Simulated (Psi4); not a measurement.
# RbI (SMILES [Rb][I]): levels of theory compared

Aim: a comparison of 3 runs (HF/3-21G, UMP2/def2-TZVPP, CCD/def2-SVP) of RbI. 

The calculation is run with Psi4 1.11.

2 further runs of the same task are left out: 1 that didn't finish, 1 set aside as unsound or not needed.

### 1 The structure to begin with

RbI has 2 atoms, charge 0, and is taken as a singlet. As SMILES, `[Rb][I]`. Geometry: the measured bond length.

Bond lengths: Rb1–I2 3.177 Å.

### 2 Energy and forces at HF/3-21G (run 1)

The input, irb.xyz:

```xyz
2
IRb
Rb     0.000000     0.000000     0.000000
I      0.000000     0.000000     3.176879
```

The input, calc.py:

```python
import psi4

psi4.set_memory('1600 MB')
psi4.set_num_threads(1)
psi4.core.set_output_file('psi4.out', False)

with open('irb.xyz') as f:
    atoms = ''.join(f.readlines()[2:])
geom = psi4.geometry('0 1\n' + atoms + 'symmetry c1')

psi4.set_options({
    'puream': True,
    'e_convergence': 1e-09,
    'd_convergence': 1e-08,
    'scf_type': 'pk',
})

result, w = psi4.gradient('scf/3-21G', molecule=geom, return_wfn=True)
psi4.oeprop(w, 'WIBERG_LOWDIN_INDICES', 'LOWDIN_CHARGES', 'DIPOLE', title='SCF')
print('gradient / Eh bohr^-1')
print(result.np.round(6))
print(f'energy = {w.energy():.10f} Eh')
```

Command:

```console
$ python calc.py
```

psi4.out:

```text
[...]
  Running in c1 symmetry.
[...]
  Nuclear repulsion =  326.646532689431979
[...]
  Multiplicity = 1
[...]
  Nalpha       = 45
  Nbeta        = 45
[...]
    Number of basis functions: 57
[...]
   @RHF iter   1: -9812.01103900380986   -1.48652e+00   5.46044e-03 DIIS/ADIIS
[...]
   @RHF iter   9: -9812.09353122388711   -7.27596e-12   1.36582e-09 DIIS
[...]
  @RHF Final Energy: -9812.09353122388711
   => Energetics <=
    Nuclear Repulsion Energy =            326.6465326894319787
    One-Electron Energy =              -14201.6364968386424152
    Two-Electron Energy =                4062.8964329253221877
    Total Energy =                      -9812.0935312238871120
[...]
  -Total Gradient:
     Atom            X                  Y                   Z
    ------   -----------------  -----------------  -----------------
       1       -0.000000000000    -0.000000000000     0.020591793497
       2        0.000000000000     0.000000000000    -0.020591793504
[...]
 Multipole Moments:
 ------------------------------------------------------------------------------------
     Multipole            Electronic (a.u.)      Nuclear  (a.u.)        Total (a.u.)
 ------------------------------------------------------------------------------------
 L = 1.  Multiply by 2.5417464519 to convert [e a0] to [Debye]
 Dipole X            :         -0.0000000            0.0000000           -0.0000000
 Dipole Y            :         -0.0000000            0.0000000           -0.0000000
 Dipole Z            :          0.1275570           -5.5307992           -5.4032422
 Magnitude           :                                                    5.4032422
[...]
```

Standard output:

```text
gradient / Eh bohr^-1
[[-0.       -0.        0.020592]
 [ 0.        0.       -0.020592]]
energy = -9812.0935312239 Eh
```

Wall time 5.4 s (1 thread of Intel Xeon Platinum 8259CL at 2.50GHz (Skylake/Cascade Lake), shared host); peak memory 0.2 GiB.

### 3 A single-point energy at UMP2/def2-TZVPP (core potential, IEF-PCM chloroform) (run 2)

The input, irb.inp:

```
memory 1.6 GB

molecule {
  0 1
  Rb     0.000000     0.000000     0.000000
  I      0.000000     0.000000     3.176879
  symmetry c1
  no_reorient
  no_com
}

set {
  basis def2-TZVPP
  reference uhf
  scf_type direct
  num_frozen_docc 4
  mp2_type conv
  pcm true
}

pcm = {
  Units = Angstrom
  Medium {
    SolverType = IEFPCM
    Solvent = Chloroform
  }
  Cavity {
    Type = GePol
    RadiiSet = UFF
    Scaling = False
    Area = 0.3
    Mode = Implicit
  }
}

result, w = energy("mp2", return_wfn=True)
```

Command:

```console
$ psi4 -i irb.inp -o irb.out -n 1
```

irb.out:

```text
[...]
  Running in c1 symmetry.
[...]
  Nuclear repulsion =   37.478566983744109
[...]
  Multiplicity = 1
[...]
  Nalpha       = 17
  Nbeta        = 17
[...]
    Number of basis functions: 90
[...]
   @DF-UHF iter   1:  -320.43745097106216   -3.55698e+00   7.01660e-03 DIIS/ADIIS
[...]
   @UHF iter  15:  -320.60454855681519   -1.42109e-12   3.05125e-09 DIIS
[...]
   @S^2 Observed:               -3.552713679E-15
[...]
  @UHF Final Energy:  -320.60454855681519
   => Energetics <=
    Nuclear Repulsion Energy =             37.4785669837441091
    One-Electron Energy =                -635.2338281362260659
    Two-Electron Energy =                 277.2053394057573428
    PCM Polarization Energy =              -0.0546268100906179
    Total Energy =                       -320.6045485568151889
  UHF NO Occupations:
  HONO-2 :   15  A 2.0000000
[...]
 Multipole Moments:
 ------------------------------------------------------------------------------------
     Multipole            Electronic (a.u.)      Nuclear  (a.u.)        Total (a.u.)
 ------------------------------------------------------------------------------------
 L = 1.  Multiply by 2.5417464519 to convert [e a0] to [Debye]
 Dipole X            :         -0.0000000            0.0000000           -0.0000000
 Dipole Y            :         -0.0000000            0.0000000           -0.0000000
 Dipole Z            :       -155.7106121          150.0857811           -5.6248311
 Magnitude           :                                                    5.6248311
[...]
	SCS-MP2 Total Energy (a.u.)        :  -321.13554824183910
	SOS-MP2 Total Energy (a.u.)        :  -321.06601151204717
	SCSN-MP2 Total Energy (a.u.)       :  -320.97170249011674
[...]
	SOS-PI-MP2 Total Energy (a.u.)     :  -321.14292200458584
[...]
	MP2 Total Energy (a.u.)            :  -321.19771120888436
[...]
```

Run time: 14 s. Hardware: 1 thread of Intel Xeon Platinum 8259CL at 2.50GHz (Skylake/Cascade Lake), shared host; peak memory 0.49 GiB.

### 4 The energy at CCD/def2-SVP (Cholesky decomposition, core potential, Cholesky for correlation) (run 3)

irb.xyz is that of step 2.

The input, irb.py:

```python
import psi4

psi4.set_memory(1600000000)
psi4.set_num_threads(1)
psi4.core.set_output_file('run.log', False)

with open('irb.xyz') as f:
    atoms = ''.join(f.readlines()[2:])
molecule = psi4.geometry('0 1\n' + atoms + '')

psi4.set_options({
    'reference': 'rhf',
    'scf_type': 'cd',
    'num_frozen_docc': 4,
    'cc_type': 'cd',
    'orbital_optimizer_package': 'ooo',
})

energy_value, wavefunction = psi4.energy("ccd/def2-SVP", return_wfn=True)
print(f'ccd/def2-SVP energy: {energy_value:.10f} Eh')
```

Command:

```console
$ python irb.py
```

run.log:

```text
[...]
    !!!  WARNING: ECP capability is in beta. Please check occupations closely.  !!!
[...]
  Running in c2v symmetry.
[...]
  Nuclear repulsion =   37.478566983744109
[...]
  Multiplicity = 1
[...]
  Nalpha       = 17
  Nbeta        = 17
[...]
    Number of basis functions: 50
[...]
   @RHF iter   1:  -320.40434386880150   -3.20404e+02   1.59182e-02 ADIIS+DIIS
[...]
   @RHF iter  11:  -320.54683877358138   -1.59162e-12   9.21595e-09 Converged
[...]
  @RHF Final Energy:  -320.54683877358144
   => Energetics <=
    Nuclear Repulsion Energy =             37.4785669837441091
    One-Electron Energy =                -635.0269241783335019
    Two-Electron Energy =                 277.0015184210079155
    Total Energy =                       -320.5468387735814417
[...]
 Multipole Moments:
 ------------------------------------------------------------------------------------
     Multipole            Electronic (a.u.)      Nuclear  (a.u.)        Total (a.u.)
 ------------------------------------------------------------------------------------
 L = 1.  Multiply by 2.5417464519 to convert [e a0] to [Debye]
 Dipole X            :          0.0000000            0.0000000            0.0000000
 Dipole Y            :          0.0000000            0.0000000            0.0000000
 Dipole Z            :        -32.6324715           27.7943336           -4.8381378
 Magnitude           :                                                    4.8381378
[...]
	CD-MP2 Total Energy (a.u.)         :  -320.71809583546042
[...]
```

On the terminal:

```text
ccd/def2-SVP energy: -320.7287331728 Eh
```

It took 3.6 s on 1 thread of Intel Xeon Platinum 8259CL at 2.50GHz (Skylake/Cascade Lake), shared host; peak memory 0.17 GiB.

### 5 Overview of the runs

| run | level | task | integrals | energy (Eh) | HOMO energy (eV) | LUMO energy (eV) | HOMO–LUMO gap (eV) | wall time |
| --- | --- | --- | --- | --- | --- | --- | --- | --- |
| 1 | HF/3-21G | gradient | pk | -9812.093531 | -7.21 | -0.53 | 6.68 | 5.4 s |
| 2 | UMP2/def2-TZVPP (core potential, IEF-PCM chloroform) | energy | direct | -321.197711 | -8.68 | 0.48 | 9.16 | 14 s |
| 3 | CCD/def2-SVP (Cholesky decomposition, core potential, Cholesky for correlation) | energy | cd | -320.728733 | -7.61 | -0.41 | 7.20 | 3.6 s |

### 6 Outcome

| quantity | value |
| --- | --- |
| run 3: total energy | -320.72873 Eh |
| run 3: HOMO energy (Hartree–Fock orbitals) | -7.61 eV |
| run 3: LUMO energy (Hartree–Fock orbitals) | -0.41 eV |
| run 3: HOMO–LUMO gap (Hartree–Fock orbitals) | 7.20 eV |
| run 3: correlation energy (4 core orbitals frozen) | -181.9 mEh |

In words: Some runs of one species differ in core potentials or relativity; totals across that change don't compare. In run 1 relativity is left out where basis or elements ask for it. All runs together took 23 s, the longest 14 s.
